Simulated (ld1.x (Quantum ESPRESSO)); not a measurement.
**A TM potential for Ca, from input to tests**

Do these settings give a usable potential? It is generated, then checked for transferability, scattering, ghosts and hardness.

Method: ld1.x (Quantum ESPRESSO) 7.5, PBE, scalar-relativistic.

## (1) The design

Typed settings, in words:

```json
{
  "element": "calcium (Ca, Z = 20)",
  "type": "norm-conserving Troullier–Martins (Kleinman–Bylander form)",
  "frozen core": "[Ne] 3s2",
  "valence charge": "8",
  "reference configuration": "3p6 3d0 4s1 4p0 (charge +1)",
  "partial waves": "4s (bound): rc 2.65 bohr; 3p (bound): rc 1.20 bohr; 3d (bound, empty): rc 2.10 bohr",
  "local potential": "all-electron potential smoothed inside 1.70 bohr (lloc = -1)",
  "core correction": "not asked for"
}
```

The outer shells as boxes (Hund's rule for the drawing; the calculation is spin-unpolarised):

```
[Ne] core
3s [↑↓]
3p [↑↓][↑↓][↑↓]
3d [  ][  ][  ][  ][  ]
4s [↑ ]
4p [  ][  ][  ]
```

An earlier all-electron run gives the scale for the radii.

All-electron outer shells of the reference configuration (PBE, scalar-relativistic, ld1.x):

```csv
shell,level (eV),outermost node (bohr),outermost maximum (bohr)
2p,-341.75,–,0.25
3s,-53.99,0.45,0.99
3p,-34.88,0.42,1.04
4s,-8.96,1.42,3.13
3d,-8.34,–,1.24
4p,-5.93,1.60,3.83
```

## (2) Generating the potential

Contents of Ca.in:

```
 &input
   title='Ca', zed=20., rel=1, dft='PBE', iswitch=3,
   config='[Ar] 3d0 4s1 4p0',
   nld=3, rlderiv=2.90, eminld=-5.0, emaxld=5.0, deld=0.02
 /
 &inputp
   pseudotype=2, tm=.true., lloc=-1, rcloc=1.70,
   nlcc=.false.,
   file_pseudopw='Ca.UPF', file_wfcaegen='ae.wfc', file_wfcncgen='nc.wfc', file_beta='beta', file_chi='chi'
 /
3
4S  1  0   1.00   0.00  2.65  2.65  0.0
3P  2  1   6.00   0.00  1.20  1.20  0.0
3D  3  2   0.00   0.00  2.10  2.10  0.0
 &test
   configts(1)='3p6 3d0 4s1 4p0'
 /
```

Started as:

```bash
$ ld1.x < Ca.in > Ca.out
```

Output in Ca.out (without the banner and most projector matrices):

```text
     Program LD1 v.7.5
     --------------------------- All-electron run ----------------------------

     Ca
     scalar relativistic calculation

     atomic number is 20.00
     dft =PBE   lsd =0 sic =0 latt =0  beta=0.20 tr2=1.0E-14
     Exchange-correlation= PBE
                           (   1   4   3   4   0   0   0)
     mesh =1169 r(mesh) =  99.90979 a.u. xmin = -7.00 dx = 0.01250
     1 Ry =  13.60569312 eV, c = 137.03599908

     n l     nl                  e(Ry)          e(Ha)          e(eV)
     1 0     1S 1( 2.00)      -290.7937      -145.3969     -3956.4505
     2 0     2S 1( 2.00)       -30.9706       -15.4853      -421.3771
     2 1     2P 1( 6.00)       -25.1180       -12.5590      -341.7478
     3 0     3S 1( 2.00)        -3.9684        -1.9842       -53.9928
     3 1     3P 1( 6.00)        -2.5637        -1.2819       -34.8815
     3 2     3D 1( 0.00)        -0.6128        -0.3064        -8.3377
     4 0     4S 1( 1.00)        -0.6589        -0.3295        -8.9654
     4 1     4P 1( 0.00)        -0.4360        -0.2180        -5.9320

     final scf error:  7.2E-16 reached in  21 iterations

     Etot =   -1360.188587 Ry,    -680.094293 Ha,  -18506.308499 eV

     Ekin =    1369.460691 Ry,     684.730346 Ha,   18632.461908 eV
     Encl =   -3221.037479 Ry,   -1610.518740 Ha,  -43824.447480 eV
     Eh   =     563.041260 Ry,     281.520630 Ha,    7660.566602 eV
     Exc  =     -71.653059 Ry,     -35.826529 Ha,    -974.889529 eV

     normalization and overlap integrals

     s(1S/1S) =  1.000000  <r> =   0.0768  <r2> =    0.0079  r(max) =   0.0500
     s(2S/2S) =  1.000000  <r> =   0.3643  <r2> =    0.1572  r(max) =   0.2987
     s(2P/2P) =  1.000000  <r> =   0.3278  <r2> =    0.1330  r(max) =   0.2477
     s(3S/3S) =  1.000000  <r> =   1.1547  <r2> =    1.5384  r(max) =   0.9918
     s(3P/3P) =  1.000000  <r> =   1.2668  <r2> =    1.8914  r(max) =   1.0427
     s(3D/3D) =  1.000000  <r> =   1.9710  <r2> =    5.1060  r(max) =   1.2421
     s(4S/4S) =  1.000000  <r> =   3.6018  <r2> =   14.7147  r(max) =   3.1323
     s(4P/4P) =  1.000000  <r> =   4.4209  <r2> =   22.2158  r(max) =   3.8258

     ------------------------ End of All-electron run ------------------------

     --------------------- Generating NC pseudopotential ---------------------

      Generating local potential from pseudized AE potential:
      Matching radius rcloc =   1.7000

      Local pseudo, rcloc= 1.698 Estimated cut-off energy=     8.33 Ry

      Wfc   4S  rcut= 2.663  Using Troullier-Martins method

      Wfc   3P  rcut= 1.196  Using Troullier-Martins method

      Wfc   3D  rcut= 2.126  Using Troullier-Martins method

     ------------------- End of pseudopotential generation -------------------

     [... the all-electron block is printed once more ...]


     Computing logarithmic derivative in   2.88792
     Message from routine run_pseudo:
     Warning: convergence not achieved
     Computing logarithmic derivative in   2.88792
     Computing the partial wave expansion
     R is outside the sphere for l=    0 j= 0.00
     R is outside the sphere for l=    1 j= 0.00
     R is outside the sphere for l=    2 j= 0.00

     ---------------------- Testing the pseudopotential ----------------------

     Ca
     scalar relativistic calculation

     atomic number is 20.00   valence charge is  8.00
     dft =PBE   lsd =0 sic =0 latt =0  beta=0.20 tr2=1.0E-14
     mesh =1169 r(mesh) =  99.90979 xmin = -7.00 dx = 0.01250

     n l     nl             e AE (Ry)        e PS (Ry)    De AE-PS (Ry)
     2 1     3P   1( 6.00)       -2.56374       -2.56377        0.00003
     3 2     3D   1( 0.00)       -0.61281       -0.61281       -0.00000
     1 0     4S   1( 1.00)       -0.65894       -0.65894        0.00000
     3 1     4P   1( 0.00)       -0.43600       -0.43653        0.00054

     eps = 1.3E-12  iter =201

     Etot =   -1360.188587 Ry,    -680.094293 Ha,  -18506.308499 eV
     Etotps =   -43.609123 Ry,     -21.804562 Ha,    -593.332349 eV

     Ekin =      21.458485 Ry,      10.729242 Ha,     291.957558 eV
     Encl =     -86.300665 Ry,     -43.150333 Ha,   -1174.180369 eV
     Ehrt =      29.484273 Ry,      14.742136 Ha,     401.153965 eV
     Ecxc =      -6.541746 Ry,      -3.270873 Ha,     -89.004984 eV
     Epseu=      -1.709470 Ry,      -0.854735 Ha,     -23.258518 eV

     ---------------------- End of pseudopotential test ----------------------
```

It took 3.5 s on 1 thread of Neoverse-N1, shared host. This counts the later configuration tests of the new file too.

Partial waves on a coarse radial grid (AE all-electron, PS pseudo):

| r (bohr) | 3d AE | 3d PS |
| --- | --- | --- |
| 0.132 | 0.0350 | 0.0056 |
| 0.265 | 0.1477 | 0.0425 |
| 0.398 | 0.2855 | 0.1287 |
| 0.530 | 0.4114 | 0.2598 |
| 0.663 | 0.5140 | 0.4142 |
| 0.795 | 0.5904 | 0.5576 |
| 0.928 | 0.6417 | 0.6653 |
| 1.060 | 0.6709 | 0.7247 |
| 1.193 | 0.6829 | 0.7412 |
| 1.325 | 0.6820 | 0.7282 |
| 1.458 | 0.6718 | 0.7004 |
| 1.590 | 0.6552 | 0.6689 |
| 1.723 | 0.6342 | 0.6387 |
| 1.855 | 0.6106 | 0.6114 |
| 1.988 | 0.5852 | 0.5853 |
| 2.120 | 0.5593 | 0.5593 |
| 2.252 | 0.5331 | 0.5331 |
| 2.385 | 0.5069 | 0.5069 |
| 2.518 | 0.4810 | 0.4810 |
| 2.650 | 0.4560 | 0.4560 |
| 2.782 | 0.4318 | 0.4318 |
| 2.915 | 0.4082 | 0.4082 |
| 3.048 | 0.3856 | 0.3856 |
| 3.180 | 0.3640 | 0.3640 |
| 3.312 | 0.3433 | 0.3433 |
| 3.445 | 0.3233 | 0.3233 |

## (3) Configuration tests

Contents of Ca.test.in:

```
 &input
   title='Ca', zed=20., rel=1, dft='PBE', iswitch=2,
   config='[Ar] 3d0 4s1 4p0'
 /
 &test
   file_pseudo='Ca.UPF', nconf=8,
   configts(1)='3p6 3d0 4s1 4p0',
   configts(2)='3p6 3d0 4s2 4p0',
   configts(3)='3p6 3d0 4s0 4p0',
   configts(4)='3p6 3d0 4s1.5 4p0',
   configts(5)='3p6 3d0 4s1 4p1',
   configts(6)='3p6 3d0 4s0 4p2',
   configts(7)='3p6 3d1 4s1 4p0',
   configts(8)='3p5 3d0 4s2 4p0'
 /
```

Started as:

```bash
$ ld1.x < Ca.test.in > Ca.test.out
```

Ca.test.out, the pseudopotential blocks, each with the warnings that came before it:

```text
     Warning: convergence not achieved
     ---------------------- Testing the pseudopotential ----------------------

     Ca
     scalar relativistic calculation

     atomic number is 20.00   valence charge is  8.00
     dft =PBE   lsd =0 sic =0 latt =0  beta=0.20 tr2=1.0E-14
     mesh =1169 r(mesh) =  99.90979 xmin = -7.00 dx = 0.01250

     n l     nl             e AE (Ry)        e PS (Ry)    De AE-PS (Ry)
     2 1     3P   1( 6.00)       -2.56374       -2.56377        0.00003
     3 2     3D   1( 0.00)       -0.61281       -0.61281       -0.00000
     1 0     4S   1( 1.00)       -0.65894       -0.65894        0.00000
     3 1     4P   1( 0.00)       -0.43600       -0.43653        0.00054

     eps = 1.3E-12  iter =201

     Etot =   -1360.188587 Ry,    -680.094293 Ha,  -18506.308498 eV
     Etotps =   -43.609123 Ry,     -21.804562 Ha,    -593.332349 eV

     Ekin =      21.458485 Ry,      10.729242 Ha,     291.957558 eV
     Encl =     -86.300665 Ry,     -43.150333 Ha,   -1174.180369 eV
     Ehrt =      29.484273 Ry,      14.742136 Ha,     401.153965 eV
     Ecxc =      -6.541746 Ry,      -3.270873 Ha,     -89.004984 eV
     Epseu=      -1.709470 Ry,      -0.854735 Ha,     -23.258518 eV

     ---------------------- End of pseudopotential test ----------------------

     Warning: convergence not achieved
     ---------------------- Testing the pseudopotential ----------------------

     Ca
     [...]
     n l     nl             e AE (Ry)        e PS (Ry)    De AE-PS (Ry)
     2 1     3P   1( 6.00)       -2.05856       -2.06262        0.00406
     3 2     3D   1( 0.00)       -0.14307       -0.14520        0.00212
     1 0     4S   1( 2.00)       -0.27681       -0.27752        0.00071
     3 1     4P   1( 0.00)       -0.10309       -0.10341        0.00032

     eps = 8.2E-14  iter =201

     Etot =   -1360.652303 Ry,    -680.326152 Ha,  -18512.617684 eV
     Etotps =   -44.073435 Ry,     -22.036718 Ha,    -599.649632 eV
     dEtot_ae =      -0.463717 Ry
     dEtot_ps =      -0.464312 Ry,   Delta E=       0.000595 Ry

     [...]
     ---------------------- End of pseudopotential test ----------------------

     ---------------------- Testing the pseudopotential ----------------------

     Ca
     [...]
     n l     nl             e AE (Ry)        e PS (Ry)    De AE-PS (Ry)
     2 1     3P   1( 6.00)       -3.16483       -3.15495       -0.00988  !
     3 2     3D   1( 0.00)       -1.17112       -1.16357       -0.00756  !
     1 0     4S   1( 0.00)       -1.06864       -1.06437       -0.00427
     3 1     4P   1( 0.00)       -0.78384       -0.78136       -0.00247

     eps = 9.6E-17  iter =  7

     Etot =   -1359.319767 Ry,    -679.659883 Ha,  -18494.487606 eV
     Etotps =   -42.742315 Ry,     -21.371157 Ha,    -581.538820 eV
     dEtot_ae =       0.868820 Ry
     dEtot_ps =       0.866808 Ry,   Delta E=       0.002011 Ry

     [...]
     ---------------------- End of pseudopotential test ----------------------

     Warning: convergence not achieved
     ---------------------- Testing the pseudopotential ----------------------

     Ca
     [...]
     n l     nl             e AE (Ry)        e PS (Ry)    De AE-PS (Ry)
     2 1     3P   1( 6.00)       -2.29785       -2.30048        0.00264
     3 2     3D   1( 0.00)       -0.36541       -0.36699        0.00158
     1 0     4S   1( 1.50)       -0.46168       -0.46237        0.00068
     3 1     4P   1( 0.00)       -0.26285       -0.26349        0.00064

     eps = 2.3E-13  iter =201

     Etot =   -1360.468290 Ry,    -680.234145 Ha,  -18510.114061 eV
     Etotps =   -43.889050 Ry,     -21.944525 Ha,    -597.140939 eV
     dEtot_ae =      -0.279704 Ry
     dEtot_ps =      -0.279926 Ry,   Delta E=       0.000223 Ry

     [...]
     ---------------------- End of pseudopotential test ----------------------

     Warning: convergence not achieved
     ---------------------- Testing the pseudopotential ----------------------

     Ca
     [...]
     n l     nl             e AE (Ry)        e PS (Ry)    De AE-PS (Ry)
     2 1     3P   1( 6.00)       -2.15731       -2.15429       -0.00303
     3 2     3D   1( 0.00)       -0.22273       -0.22122       -0.00151
     1 0     4S   1( 1.00)       -0.32482       -0.32495        0.00014
     3 1     4P   1( 1.00)       -0.14269       -0.14284        0.00015

     eps = 1.2E-12  iter =201

     Etot =   -1360.474315 Ry,    -680.237158 Ha,  -18510.196032 eV
     Etotps =   -43.895244 Ry,     -21.947622 Ha,    -597.225215 eV
     dEtot_ae =      -0.285728 Ry
     dEtot_ps =      -0.286120 Ry,   Delta E=       0.000392 Ry

     [...]
     ---------------------- End of pseudopotential test ----------------------

     ---------------------- Testing the pseudopotential ----------------------

     Ca
     [...]
     n l     nl             e AE (Ry)        e PS (Ry)    De AE-PS (Ry)
     2 1     3P   1( 6.00)       -2.24807       -2.23730       -0.01077  !
     3 2     3D   1( 0.00)       -0.29651       -0.29055       -0.00596  !
     1 0     4S   1( 0.00)       -0.36535       -0.36478       -0.00058
     3 1     4P   1( 2.00)       -0.17559       -0.17551       -0.00008

     eps = 1.1E-15  iter = 14

     Etot =   -1360.288389 Ry,    -680.144195 Ha,  -18507.666380 eV
     Etotps =   -43.709568 Ry,     -21.854784 Ha,    -594.698970 eV
     dEtot_ae =      -0.099802 Ry
     dEtot_ps =      -0.100445 Ry,   Delta E=       0.000642 Ry

     [...]
     ---------------------- End of pseudopotential test ----------------------

     Warning: convergence not achieved
     ---------------------- Testing the pseudopotential ----------------------

     Ca
     [...]
     n l     nl             e AE (Ry)        e PS (Ry)    De AE-PS (Ry)
     2 1     3P   1( 6.00)       -1.90181       -1.89771       -0.00410
     3 2     3D   1( 1.00)       -0.05606       -0.05559       -0.00047
     1 0     4S   1( 1.00)       -0.24372       -0.24533        0.00161
     3 1     4P   1( 0.00)       -0.09061       -0.09031       -0.00030

     eps = 1.4E-13  iter =201

     Etot =   -1360.484559 Ry,    -680.242280 Ha,  -18510.335414 eV
     Etotps =   -43.904809 Ry,     -21.952404 Ha,    -597.355353 eV
     dEtot_ae =      -0.295973 Ry
     dEtot_ps =      -0.295685 Ry,   Delta E=      -0.000288 Ry

     [...]
     ---------------------- End of pseudopotential test ----------------------

     ---------------------- Testing the pseudopotential ----------------------

     Ca
     [...]
     n l     nl             e AE (Ry)        e PS (Ry)    De AE-PS (Ry)
     2 1     3P   1( 5.00)       -3.06377       -3.09337        0.02959  !
     3 2     3D   1( 0.00)       -0.99961       -1.01043        0.01082  !
     1 0     4S   1( 2.00)       -0.79959       -0.79329       -0.00630  !
     3 1     4P   1( 0.00)       -0.53490       -0.54151        0.00661  !

     eps = 9.6E-15  iter = 86

     Etot =   -1358.104252 Ry,    -679.052126 Ha,  -18477.949684 eV
     Etotps =   -41.507700 Ry,     -20.753850 Ha,    -564.741028 eV
     dEtot_ae =       2.084334 Ry
     dEtot_ps =       2.101423 Ry,   Delta E=      -0.017089 Ry

     [...]
     ---------------------- End of pseudopotential test ----------------------
```

The tests as a table, with energies relative to 3p6 3d0 4s1 4p0. A star marks tests that logged a warning.

| valence configuration | charge | ΔE all-electron (eV) | error AE − PS (meV) |
| --- | --- | --- | --- |
| 3p6 3d0 4s2 4p0 * | 0 | -6.309 | +8.1 |
| 3p6 3d0 4s0 4p0 | +2 | 11.821 | +27 |
| 3p6 3d0 4s1.5 4p0 * | +0.5 | -3.806 | +3.0 |
| 3p6 3d0 4s1 4p1 * | 0 | -3.888 | +5.3 |
| 3p6 3d0 4s0 4p2 | 0 | -1.358 | +8.7 |
| 3p6 3d1 4s1 4p0 * | 0 | -4.027 | -3.9 |
| 3p5 3d0 4s2 4p0 | +1 | 28.359 | -233 |

## (4) Does it scatter like the atom?

Taken from the files of the generation run. The phase is arctan(r·u′/u) with u = r·R, unwrapped, with energies in Ry. A pole is an energy at which the radial function vanishes at the test radius. The pseudo phase is shifted by a multiple of π to meet the all-electron one at the reference energy. Levels narrower than the energy grid can be missing from the poles. The last column is the largest difference on the grid between −1 and +1 Ry.

| channel | radius (bohr) | reference (Ry) | poles AE | poles PS | window around the reference with phases within 0.05 rad (Ry) | largest difference near zero (rad) |
| --- | --- | --- | --- | --- | --- | --- |
| s | 2.89 | -0.66 | -3.94, 1.63 | -3.29, 1.28 | -3.2 to 1.4 | 0.035 |
| p | 2.89 | -2.56 | -2.49, 2.42 | -2.49, 2.38 | below 4.8 | 0.018 |
| d | 2.89 | -0.61 | -0.30, 3.58 | -0.30, 3.96 | below 0.9 | 0.071 |

Phases (rad) along the scan:

| E (Ry) | d AE | d PS | s AE | s PS |
| --- | --- | --- | --- | --- |
| -5.00 | 1.409 | 1.409 | 1.385 | 1.391 |
| -4.48 | 1.398 | 1.398 | 1.361 | 1.376 |
| -3.96 | 1.386 | 1.386 | -1.460 | 1.356 |
| -3.44 | 1.370 | 1.370 | -1.775 | 1.294 |
| -2.92 | 1.349 | 1.349 | -1.813 | -1.811 |
| -2.40 | 1.319 | 1.319 | -1.859 | -1.863 |
| -1.88 | 1.271 | 1.271 | -1.931 | -1.935 |
| -1.36 | 1.168 | 1.169 | -2.071 | -2.075 |
| -0.84 | 0.599 | 0.601 | -2.459 | -2.461 |
| -0.32 | -1.555 | -1.554 | -3.647 | -3.657 |
| 0.20 | -1.821 | -1.815 | -4.350 | -4.371 |
| 0.72 | -2.082 | -2.053 | -4.563 | -4.592 |
| 1.24 | -2.922 | -2.742 | -4.663 | -4.705 |
| 1.76 | -4.152 | -4.024 | -4.727 | -4.798 |
| 2.28 | -4.484 | -4.430 | -4.779 | -4.925 |
| 2.80 | -4.612 | -4.574 | -4.831 | -5.314 |
| 3.32 | -4.684 | -4.651 | -4.895 | -7.164 |
| 3.84 | -4.738 | -4.703 | -4.998 | -7.629 |
| 4.36 | -4.788 | -4.744 | -5.229 | -7.747 |
| 4.88 | -4.846 | -4.784 | -6.085 | -7.807 |

## (5) Plane-wave convergence, by spherical Bessel functions

This step uses the generator's waves and projectors in a separate script. Basis: spherical Bessel functions vanishing at 20 bohr, q² up to the cutoff; potential fixed at the reference.

All-electron valence levels (Ry): 4s -0.6589, 3p -2.5637, 4p -0.4360, 3d -0.6128. The lowest levels of each channel (Ry) by cutoff; the last column sums, over occupied levels, occupation times the distance from the level at 400 Ry. A positive value at high cutoff is not a bound level.

| cutoff (Ry) | s #1 | s #2 | p #1 | p #2 | d #1 | f #1 | Σ f·Δε (mRy) |
| --- | --- | --- | --- | --- | --- | --- | --- |
| 8 | -2.2454 | -0.6569 | -2.0032 | -0.3779 | -0.3185 | -0.0739 | 3365.2 |
| 12 | -2.9620 | -0.6586 | -2.3398 | -0.4116 | -0.3591 | -0.0739 | 1344.0 |
| 18 | -3.2306 | -0.6587 | -2.5196 | -0.4309 | -0.4418 | -0.0739 | 264.9 |
| 25 | -3.2808 | -0.6589 | -2.5558 | -0.4358 | -0.5265 | -0.0739 | 47.5 |
| 35 | -3.3013 | -0.6589 | -2.5577 | -0.4363 | -0.6005 | -0.0739 | 36.4 |
| 40 | -3.3033 | -0.6589 | -2.5583 | -0.4363 | -0.6100 | -0.0739 | 32.9 |
| 50 | -3.3037 | -0.6589 | -2.5609 | -0.4364 | -0.6127 | -0.0739 | 17.0 |
| 60 | -3.3037 | -0.6589 | -2.5627 | -0.4365 | -0.6127 | -0.0739 | 6.6 |
| 80 | -3.3037 | -0.6589 | -2.5636 | -0.4365 | -0.6128 | -0.0739 | 0.9 |
| 100 | -3.3037 | -0.6589 | -2.5636 | -0.4365 | -0.6128 | -0.0739 | 0.7 |
| 400 | -3.3037 | -0.6589 | -2.5638 | -0.4365 | -0.6128 | -0.0739 | 0.0 |

The sum stays within 10 mRy from 60 Ry and within 1 mRy from 80 Ry. The sum leaves out empty levels, which can need more. Ghost test: ghost state, bound below the all-electron valence or empty levels of the same l: s at -44.9 eV.

## (6) What came out

| quantity | value |
| --- | --- |
| cutoffs for 10 and 1 mRy, occupied levels | 60 Ry and 80 Ry |
| bound ghosts | s at -44.95 eV |
| largest test error (AE − PS) | -233 meV, for 3p5 3d0 4s2 4p0 |
| largest phase difference near zero energy, channels read | 0.071 rad |

**Reading.** It has a bound ghost (s), a state that the atom doesn't have, and that rules the file out. By total energies transferability is poor: the largest error is 233 meV on 28.4 eV, for 3p5 3d0 4s2 4p0. The potential is of middling hardness: the looser tolerance needs 60 Ry. The slowest occupied level is 3p: taken alone it needs 70 Ry to come within 1 mRy, against 10 Ry for 4s. Near zero energy the largest phase difference among the channels read is 0.07 rad, in the d channel. These are tests on the free atom; a crystal test is still owed.
